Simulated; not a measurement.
CH8AlPSi, SMILES C[SiH2][PH][AlH2]: an atomisation energy, run with an electronic-structure code, Python API.

Script `ch8alpsi_tae.py`:
```python
# -*- coding: utf-8 -*-
"""Energy to split CH8AlPSi into its atoms."""

from collections import Counter

import dft as az


def energy_of(molecule, charge=0, unpaired=0):
    calc = (
        molecule.calculation()
        .basis(gaussian="cc-pVDZ")
        .correlation("mp2")
    )
    if charge:
        calc = calc.charge(charge)
    if unpaired:
        calc = calc.spin("collinear", total=unpaired)
    return calc.run().report["free_energy_ev"]


def main():
    mol = (
        az.Crystal.molecule()
        .atom("C", (-0.0614, 2.2221, 0.1379))
        .atom("Si", (-0.5262, 0.4651, -0.1478))
        .atom("P", (1.3117, -0.6694, -0.4637))
        .atom("Al", (0.3678, -2.7362, -0.2964))
        .atom("H", (-1.0444, 2.8345, 0.2607))
        .atom("H", (0.535, 2.3813, 1.0219))
        .atom("H", (0.4536, 2.6638, -0.757))
        .atom("H", (-1.1972, -0.0325, 1.0237))
        .atom("H", (-1.3716, 0.353, -1.2949))
        .atom("H", (1.7326, -0.631, 0.9735))
        .atom("H", (1.1579, -4.0715, -0.099))
        .atom("H", (-1.2807, -2.8344, -0.3248))
    )

    # unpaired electrons of the ground-state atoms
    unpaired = {"C": 2, "Si": 2, "P": 3, "Al": 1, "H": 1}
    counts = Counter(site.symbol for site in mol.cartesian_sites)
    atom_energy = {s: energy_of(az.Crystal.molecule().atom(s, (0, 0, 0)), 0, unpaired[s]) for s in counts}
    whole = energy_of(mol, 0, 0)
    for s, e in atom_energy.items():
        print(f"{s:2s} x{counts[s]}  {e:14.5f} eV")
    print(f"CH8AlPSi: {whole:.5f} eV")
    split = sum(counts[s] * e for s, e in atom_energy.items()) - whole
    print(f"atomisation energy (no zero-point term): {split:.3f} eV, {split / sum(counts.values()):.3f} eV an atom")


if __name__ == "__main__":
    main()
```

What does it cost to take this molecule apart into atoms?

33.959 eV from the electronic energies, without the zero-point term.

The output:

Output of `python ch8alpsi_tae.py`:
```text
C  x1     -1026.91171 eV
Si x1     -7861.23376 eV
P  x1     -9272.89378 eV
Al x1     -6582.54534 eV
H  x8       -13.58606 eV
CH8AlPSi: -24886.23177 eV
atomisation energy (no zero-point term): 33.959 eV, 2.830 eV an atom
```

Notes:
- Total energies depend on the basis set; only differences at equal settings carry meaning.
- The geometry is a force-field or estimated start, not a minimum of this method, and the basis set is short of its limit. All parts are taken at fixed geometry, without zero-point energy.
- In double-zeta sets correlated atomisation energies come out some 10 to 15 % low.
- For Al to Cl the sets with a tight d function, cc-pV(X+d)Z, are usual.
- Hardware and time: 4.3 s on 1 thread of Intel(R) Xeon(R) Platinum 8259CL CPU @ 2.50GHz (Skylake/Cascade Lake), on a shared host, peak memory 0.27 GiB.
